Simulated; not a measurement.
**quartet SiHCl2O2: levels of theory compared**

We compute a comparison of 6 runs (U-revPBE/cc-pVDZ, UB2PLYP/cc-pVDZ, UBHLYP/cc-pVDZ, UPBE/cc-pVDZ, UPBE0/cc-pVDZ, USVWN5/cc-pVDZ) of quartet SiHCl2O2. 

Program for the calculation: unnamed code.

58 further runs of the same task are left out: 7 that didn't finish, 51 set aside as unsound or not needed. Runs told in other sessions of the task aren't counted.

### 1 Starting point

SiHCl2O2: 6 atoms, total charge 0, spin state quartet. SMILES of the parent species: `[O][Si](O)(Cl)Cl`. The coordinates come from a PBE0-D4/def2-TZVP relaxation. This is one conformer, not always the lowest. That shape belongs to the parent species and isn't relaxed for this state.

Bond lengths: O1–Si2 1.648 Å, Si2–O3 1.616 Å, Si2–Cl4 2.015 Å, Si2–Cl5 2.031 Å, O3–H6 0.960 Å. Angles: O1–Si2–O3 113.7°, O1–Si2–Cl4 113.2°, O1–Si2–Cl5 98.7°, O3–Si2–Cl4 105.7°, O3–Si2–Cl5 114.0°, Cl4–Si2–Cl5 111.7°, Si2–O3–H6 117.6°.

### 2 A single-point energy at U-revPBE/cc-pVDZ (run 1)

File job.yaml:

```yaml
crystal:
  periodic: [false, false, false]
  atoms:
    - symbol: O
      position_ang: [-1.226100, 0.180900, 1.211600]
    - symbol: Si
      position_ang: [-0.270900, 0.041200, -0.123700]
    - symbol: O
      position_ang: [1.051900, -0.855800, 0.114900]
    - symbol: Cl
      position_ang: [-1.218400, -0.789200, -1.696000]
    - symbol: Cl
      position_ang: [0.111400, 2.012000, -0.434200]
    - symbol: H
      position_ang: [1.594100, -0.653200, 0.881200]
basis:
  gaussian: {orbitals: cc-pVDZ}
magnetization: {spin_polarized: true, initial_magnetization: 3}
hamiltonian: {xc: {name: revPBE}}
accuracy: high
output: {orbitals: {seedname: orbitals}}
```

The run is started by

```
dft run job.yaml --threads 1 --pin off --max-ram 3480MiB --events-out events.jsonl --progress --plain --runs-dir runs
```

Log:

```text
Warning: RAYON_NUM_THREADS=1 ignored (pool sized by the plan → 1); use --threads N
Functional definition: revPBE
  name "revPBE"
  parameter kappa = 1.245
  parameter beta = 0.06672455060314922
  exchange = pbe_x(kappa = kappa, mu = beta*pi^2/3)
  correlation = pbe_c(beta = beta)
1913 factors; integrals over basis functions are off by at most 3.6e-9 eV
mean field evaluation 1: about -36999.9286 eV, gradient 6.5e1 eV
mean field evaluation 2: about -36766.0687 eV, gradient 1.8e2 eV
mean field evaluation 4: about -36987.2865 eV, gradient 8.2e1 eV
mean field evaluation 8: about -37021.3931 eV, gradient 2.4e-1 eV
mean field evaluation 16: about -37021.3990 eV, gradient 1.3e-7 eV
mean field evaluation 32: about -37019.7038 eV, gradient 5.9e0 eV
mean field evaluation 64: about -37020.5223 eV, gradient 3.6e0 eV
mean field evaluation 96: about -37020.6735 eV, gradient 2.9e0 eV
mean field -37021.39895290 eV, -1360.5113175137 hartree, gradient 1.3e-8 eV, S^2 3.756257; 10 other end points of the search recorded, 0 dependent functions left out
reference -37021.39895676 eV, -1360.5113176555 hartree; 34, 31 occupied and 53, 56 virtual orbitals, 1913 factors
Total energy: -37021.39895676 eV, -1360.5113176555 hartree
```

It took 25 s on 1 thread of Arm Neoverse V2, shared host; peak memory 0.3 GiB.

### 3 The energy at UB2PLYP/cc-pVDZ (run 2)

File run.yaml:

```yaml
crystal:
  periodic: [false, false, false]
  atoms:
    - {symbol: O, position_ang: [-1.226100, 0.180900, 1.211600]}
    - {symbol: Si, position_ang: [-0.270900, 0.041200, -0.123700]}
    - {symbol: O, position_ang: [1.051900, -0.855800, 0.114900]}
    - {symbol: Cl, position_ang: [-1.218400, -0.789200, -1.696000]}
    - {symbol: Cl, position_ang: [0.111400, 2.012000, -0.434200]}
    - {symbol: H, position_ang: [1.594100, -0.653200, 0.881200]}
basis:
  gaussian:
    orbitals: cc-pVDZ
correlation:
  frozen_orbitals: {Cl: 5, H: 0, O: 1, Si: 5}
accuracy: high
output: {orbitals: {seedname: orbitals}}
magnetization:
  spin_polarized: true
  initial_magnetization: 3
hamiltonian:
  xc: {name: B2PLYP}
```

The run is started by

```
dft run run.yaml --threads 1 --pin off --max-ram 3480MiB --events-out events.jsonl --progress --plain --runs-dir runs
```

Log, cut to the lines that bear on the results:

```text
Warning: RAYON_NUM_THREADS=1 ignored (pool sized by the plan → 1); use --threads N
Functional definition: B2PLYP
  name "B2PLYP"
[...]
1913 factors; integrals over basis functions are off by at most 3.6e-9 eV
[...]
mean field -37006.92229100 eV, -1359.9793100012 hartree, gradient 2.5e-8 eV, S^2 3.762535; 14 other end points of the search recorded, 0 dependent functions left out
17 core orbitals not correlated: weight in the atoms' cores, before any rotation towards them, 1.000 or more for the frozen orbitals, at most 0.000 for the correlated occupied ones
reference -37006.92231609 eV, -1359.9793109233 hartree; 17, 14 occupied and 53, 56 virtual orbitals, 1913 factors
second order -22.03810808 eV of doubles, -0.00000000 eV of singles
Total energy: -37012.87260527 eV, -1360.1979800174 hartree
```

Run time: 1.8 min. Hardware: 1 thread of Arm Neoverse V2, shared host; peak memory 0.71 GiB.

Runs 3 to 5 aren't shown in full; the table further down has their settings and results.

### 4 A single-point energy at USVWN5/cc-pVDZ (run 6)

File molecule.yaml:

```yaml
crystal:
  periodic: [false, false, false]
  atoms:
    - {symbol: O, position_ang: [-1.226100, 0.180900, 1.211600]}
    - {symbol: Si, position_ang: [-0.270900, 0.041200, -0.123700]}
    - {symbol: O, position_ang: [1.051900, -0.855800, 0.114900]}
    - {symbol: Cl, position_ang: [-1.218400, -0.789200, -1.696000]}
    - {symbol: Cl, position_ang: [0.111400, 2.012000, -0.434200]}
    - {symbol: H, position_ang: [1.594100, -0.653200, 0.881200]}
basis:
  gaussian:
    orbitals: cc-pVDZ
magnetization:
  spin_polarized: true
  initial_magnetization: 3
hamiltonian:
  xc: {name: SVWN5}
accuracy: high
output: {orbitals: {seedname: orbitals}}
```

The run is started by

```
dft run molecule.yaml --threads 1 --pin off --max-ram 3480MiB --events-out events.jsonl --progress --plain --runs-dir runs
```

Log:

```text
Warning: RAYON_NUM_THREADS=1 ignored (pool sized by the plan → 1); use --threads N
Functional definition: SVWN5
  name "SVWN5"
  exchange = slater_x
  correlation = vwn5_c
1913 factors; integrals over basis functions are off by at most 3.6e-9 eV
mean field evaluation 1: about -36866.8466 eV, gradient 6.5e1 eV
mean field evaluation 2: about -36631.6540 eV, gradient 1.9e2 eV
mean field evaluation 4: about -36854.1331 eV, gradient 8.2e1 eV
mean field evaluation 8: about -36888.0531 eV, gradient 3.0e-1 eV
mean field evaluation 16: about -36888.0591 eV, gradient 1.5e-7 eV
mean field evaluation 32: about -36880.3051 eV, gradient 3.0e1 eV
mean field evaluation 64: about -36887.0831 eV, gradient 3.8e0 eV
mean field evaluation 96: about -36887.4618 eV, gradient 3.4e0 eV
mean field -36888.05908021 eV, -1355.6111675733 hartree, gradient 2.5e-8 eV, S^2 3.754524; 8 other end points of the search recorded, 0 dependent functions left out
reference -36888.05908303 eV, -1355.6111676767 hartree; 34, 31 occupied and 53, 56 virtual orbitals, 1913 factors
Total energy: -36888.05908303 eV, -1355.6111676767 hartree
```

It took 13 s on 1 thread of Arm Neoverse V2, shared host; peak memory 0.27 GiB.

### 5 The series

```
run             level  frozen core orbitals   energy (Eh)  HOMO energy (eV)   ⟨S²⟩  wall time
  1  U-revPBE/cc-pVDZ                     –  -1360.511318             -0.77  3.756       25 s
  2   UB2PLYP/cc-pVDZ                    17  -1360.197980             -2.93  3.763    1.8 min
  3    UBHLYP/cc-pVDZ                     –  -1360.676991             -2.25  3.763       37 s
  4      UPBE/cc-pVDZ                     –  -1360.115451             -0.85  3.756       24 s
  5     UPBE0/cc-pVDZ                     –  -1360.184025             -1.41  3.765       65 s
  6    USVWN5/cc-pVDZ                     –  -1355.611168             -0.99  3.755       13 s
```

### 6 Results

| quantity | value |
| --- | --- |
| run 6: total energy | -1355.61117 Eh |
| run 6: HOMO energy (highest over α and β) | -0.99 eV |
| run 6: ⟨S²⟩ | 3.755 |

In words: Totals of different functionals can't be ranked against each other. All runs together took 4.6 min, the longest 1.8 min.
